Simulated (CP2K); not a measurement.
**PBE/DZVP-MOLOPT-SR-GTH (core potential) run of BBr2F (SMILES FB(Br)Br)**

What is the vertical ionisation energy of BBr2F at PBE/DZVP-MOLOPT-SR-GTH (core potential)? 

Program for the calculation: CP2K 2026.2.

1 further run of the same task is left out (set aside as unsound or not needed).

**1. Starting point**

The species is BBr2F (4 atoms), meant as a singlet with charge 0. SMILES: `FB(Br)Br`. Geometry: relaxed at PBE0-D4/def2-TZVP.

Bond lengths: F1–B2 1.307 Å, B2–Br3 1.901 Å, B2–Br4 1.901 Å. Angles: F1–B2–Br3 119.1°, F1–B2–Br4 119.1°, Br3–B2–Br4 121.7°.

**2. A single-point energy at PBE/DZVP-MOLOPT-SR-GTH (core potential)**

Contents of gas.inp:

```
&GLOBAL
  PROJECT_NAME gas
  RUN_TYPE ENERGY
  PRINT_LEVEL MEDIUM
&END GLOBAL

&FORCE_EVAL
  METHOD Quickstep
  &DFT
    BASIS_SET_FILE_NAME BASIS_MOLOPT
    POTENTIAL_FILE_NAME GTH_POTENTIALS
    ! Quickstep
    &QS
      METHOD GPW
      EPS_DEFAULT 1.0E-10
    &END QS
    ! real-space grids
    &MGRID
      CUTOFF 400
      REL_CUTOFF 50
      NGRIDS 4
    &END MGRID
    &POISSON
      PERIODIC NONE
      POISSON_SOLVER MULTIPOLE
    &END POISSON
    &SCF
      SCF_GUESS ATOMIC
      EPS_SCF 1.0E-06
      MAX_SCF 40
      &OT
        MINIMIZER DIIS
        PRECONDITIONER FULL_ALL
      &END OT
      &OUTER_SCF
        EPS_SCF 1.0E-06
        MAX_SCF 10
      &END OUTER_SCF
    &END SCF
    ! functional
    &XC
      &XC_FUNCTIONAL PBE
      &END XC_FUNCTIONAL
    &END XC
    &PRINT
      &MOMENTS
        PERIODIC F
        REFERENCE COM
        MAX_MOMENT 1
      &END MOMENTS
      &MO_CUBES
        NLUMO 3
        NHOMO -1
        WRITE_CUBE F
      &END MO_CUBES
      &HIRSHFELD OFF
      &END HIRSHFELD
    &END PRINT
  &END DFT
  ! atoms, cell and kinds
  &SUBSYS
    &CELL
      ABC 9.3 9.7 8.8
      PERIODIC NONE
    &END CELL
    &COORD
      F      1.316550     0.465960     0.364370
      B      0.123960     0.043770     0.034160
      Br    -0.483040    -1.629420     0.701450
      Br    -0.957470     1.119690    -1.099980
    &END COORD
    &TOPOLOGY
      &CENTER_COORDINATES
      &END CENTER_COORDINATES
    &END TOPOLOGY
    &KIND F
      BASIS_SET DZVP-MOLOPT-SR-GTH-q7
      POTENTIAL GTH-PBE-q7
    &END KIND
    &KIND B
      BASIS_SET DZVP-MOLOPT-SR-GTH-q3
      POTENTIAL GTH-PBE-q3
    &END KIND
    &KIND Br
      BASIS_SET DZVP-MOLOPT-SR-GTH-q7
      POTENTIAL GTH-PBE-q7
    &END KIND
  &END SUBSYS
&END FORCE_EVAL
```

Command:

```console
$ OMP_NUM_THREADS=1 cp2k.psmp gas.inp > gas.out
```

Log:

```text
CP2K| version string:                                       CP2K version 2026.2
[...]
 GLOBAL| Method name                                                        CP2K
[...]
 GLOBAL| Run type                                                         ENERGY
[...]
 DFT| Spin restricted Kohn-Sham (RKS) calculation                            RKS
 DFT| Multiplicity                                                             1
[...]
 DFT| Charge                                                                   0
[...]
 FUNCTIONAL| PBE:
 QS| Method:                                                                 GPW
[...]
 QS| Density cutoff [a.u.]:                                                200.0
[...]
 QS| Relative density cutoff [a.u.]:                                        25.0
[...]
                             - Atoms:                                          4
[...]
                             - Spherical basis functions:                     52
[...]
 Number of electrons:                                                         24
[...]
     1 OT DIIS     0.15E+00    0.7     0.13109790       -52.6525622437 -5.27E+01
[...]
    39 OT DIIS     0.15E+00    0.8     0.00000079       -54.0020372873 -5.71E-11
  *** SCF run converged in    39 steps ***
[...]
  Overlap energy of the core charge distribution:               0.00000174203547
  Self energy of the core charge distribution:               -125.66245089373800
  Core Hamiltonian energy:                                     32.52187792491318
  Hartree energy:                                              50.07400344169773
  Exchange-correlation energy:                                -10.93546950219295
  Total energy:                                               -54.00203728728457
[...]
                     Mulliken Population Analysis
 #  Atom  Element  Kind  Atomic population                           Net charge
       1     F        1          7.129306                             -0.129306
       2     B        2          2.637403                              0.362597
       3     Br       3          7.115965                             -0.115965
       4     Br       3          7.117326                             -0.117326
 # Total charge                             24.000000                  0.000000
[...]
  Dipole moment [Debye]
    X= -0.2838184E+00 Y= -0.1138070E+00 Z= -0.7338942E-01  Total=      0.3144693
[...]
 HOMO - LUMO gap [eV] :    4.989431
 ENERGY| Total FORCE_EVAL ( QS ) energy [hartree]            -54.002037287284573
[...]
```

Run time: 31 s. Hardware: 1 thread of Arm Neoverse V2, shared host; peak memory 0.67 GiB.

**3. The doublet cation**

Contents of molecule.xyz:

```xyz
4

F      1.316550     0.465960     0.364370
B      0.123960     0.043770     0.034160
Br    -0.483040    -1.629420     0.701450
Br    -0.957470     1.119690    -1.099980
```

Contents of run.inp:

```
&GLOBAL
 PROJECT_NAME run
 RUN_TYPE ENERGY
 PRINT_LEVEL MEDIUM
&END GLOBAL

&FORCE_EVAL
 METHOD QUICKSTEP
 &DFT
  BASIS_SET_FILE_NAME BASIS_MOLOPT
  POTENTIAL_FILE_NAME GTH_POTENTIALS
  CHARGE 1
  MULTIPLICITY 2
  UKS T
  &QS
   METHOD GPW
   EPS_DEFAULT 1.0E-10
  &END QS
  &MGRID
   CUTOFF 400
   REL_CUTOFF 50
   NGRIDS 4
  &END MGRID
  &POISSON
   PERIODIC NONE
   POISSON_SOLVER MULTIPOLE
  &END POISSON
  &SCF
   SCF_GUESS ATOMIC
   EPS_SCF 1.0E-06
   MAX_SCF 40
   &OT ON
    MINIMIZER DIIS
    PRECONDITIONER FULL_ALL
   &END OT
   &OUTER_SCF
    EPS_SCF 1.0E-06
    MAX_SCF 10
   &END OUTER_SCF
  &END SCF
  &XC
   &XC_FUNCTIONAL PBE
   &END XC_FUNCTIONAL
  &END XC
  &PRINT
   &MOMENTS
    PERIODIC F
    REFERENCE COM
    MAX_MOMENT 1
   &END MOMENTS
   &MO_CUBES
    NLUMO 1
    NHOMO -1
    WRITE_CUBE F
   &END MO_CUBES
   &HIRSHFELD OFF
   &END HIRSHFELD
  &END PRINT
 &END DFT
 &SUBSYS
  &CELL
   ABC [angstrom] 9.3 9.7 8.8
   PERIODIC NONE
  &END CELL
  &TOPOLOGY
   COORD_FILE_NAME molecule.xyz
   COORD_FILE_FORMAT XYZ
   &CENTER_COORDINATES
   &END CENTER_COORDINATES
  &END TOPOLOGY
  &KIND F
   BASIS_SET DZVP-MOLOPT-SR-GTH-q7
   POTENTIAL GTH-PBE-q7
  &END KIND
  &KIND B
   BASIS_SET DZVP-MOLOPT-SR-GTH-q3
   POTENTIAL GTH-PBE-q3
  &END KIND
  &KIND Br
   BASIS_SET DZVP-MOLOPT-SR-GTH-q7
   POTENTIAL GTH-PBE-q7
  &END KIND
 &END SUBSYS
&END FORCE_EVAL
```

Command:

```console
$ OMP_NUM_THREADS=1 cp2k.psmp run.inp > run.out
```

Log:

```text
CP2K| version string:                                       CP2K version 2026.2
[...]
 GLOBAL| Method name                                                        CP2K
[...]
 GLOBAL| Run type                                                         ENERGY
[...]
 DFT| Spin unrestricted (spin-polarized) Kohn-Sham calculation               UKS
 DFT| Multiplicity                                                             2
[...]
 DFT| Charge                                                                   1
[...]
 FUNCTIONAL| PBE:
 QS| Method:                                                                 GPW
[...]
 QS| Density cutoff [a.u.]:                                                200.0
[...]
 QS| Relative density cutoff [a.u.]:                                        25.0
[...]
                             - Atoms:                                          4
[...]
                             - Spherical basis functions:                     52
[...]
 Number of electrons:                                                         12
[...]
     1 OT DIIS     0.15E+00    1.2     0.07924571       -52.4044828601 -5.24E+01
[...]
    26 OT DIIS     0.15E+00    1.3     0.00000091       -53.6205205266 -5.16E-10
  *** SCF run converged in    26 steps ***
[...]
  Overlap energy of the core charge distribution:               0.00000174203547
  Self energy of the core charge distribution:               -125.66245089373800
  Core Hamiltonian energy:                                     32.17019009238535
  Hartree energy:                                              50.47737275172305
  Exchange-correlation energy:                                -10.60563421897039
  Total energy:                                               -53.62052052656450
[...]
                     Mulliken Population Analysis
 #  Atom  Element  Kind  Atomic population (alpha,beta) Net charge  Spin moment
       1     F        1         3.544254     3.520516    -0.064771     0.023738
       2     B        2         1.274301     1.322017     0.403682    -0.047717
       3     Br       3         3.590850     3.077923     0.331227     0.512927
       4     Br       3         3.590595     3.079544     0.329862     0.511051
 # Total charge and spin       12.000000    11.000000     1.000000     1.000000
[...]
  Dipole moment [Debye]
    X= -0.6355766E+00 Y= -0.2363525E+00 Z= -0.1707555E+00  Total=      0.6992693
[...]
 HOMO - LUMO gap [eV] :    0.440565
 ENERGY| Total FORCE_EVAL ( QS ) energy [hartree]            -53.620520526564498
[...]
```

It took 85 s on 1 thread of Arm Neoverse V2, shared host; peak memory 0.84 GiB.

**4. What came out**

At PBE/DZVP-MOLOPT-SR-GTH (core potential):

| quantity | value |
| --- | --- |
| singlet BBr2F: total energy | -54.00204 Eh |
| singlet BBr2F: dipole moment | 0.31 D |
| singlet BBr2F: HOMO energy | -7.17 eV |
| singlet BBr2F: LUMO energy | -2.18 eV |
| singlet BBr2F: HOMO–LUMO gap | 4.99 eV |
| doublet cation: total energy | -53.62052 Eh |
| doublet cation: HOMO energy (highest over α and β) | -14.03 eV |
| doublet cation: LUMO energy (lowest over α and β) | -13.59 eV |
| doublet cation: ⟨S²⟩ | 0.752 |
| vertical ionisation energy (to the doublet cation) | 10.382 eV |

Removing an electron at fixed nuclei costs 10.38 eV (1002 kJ/mol). −ε(HOMO) before ionisation, 7.17 eV, is 3.21 eV below this ionisation energy.
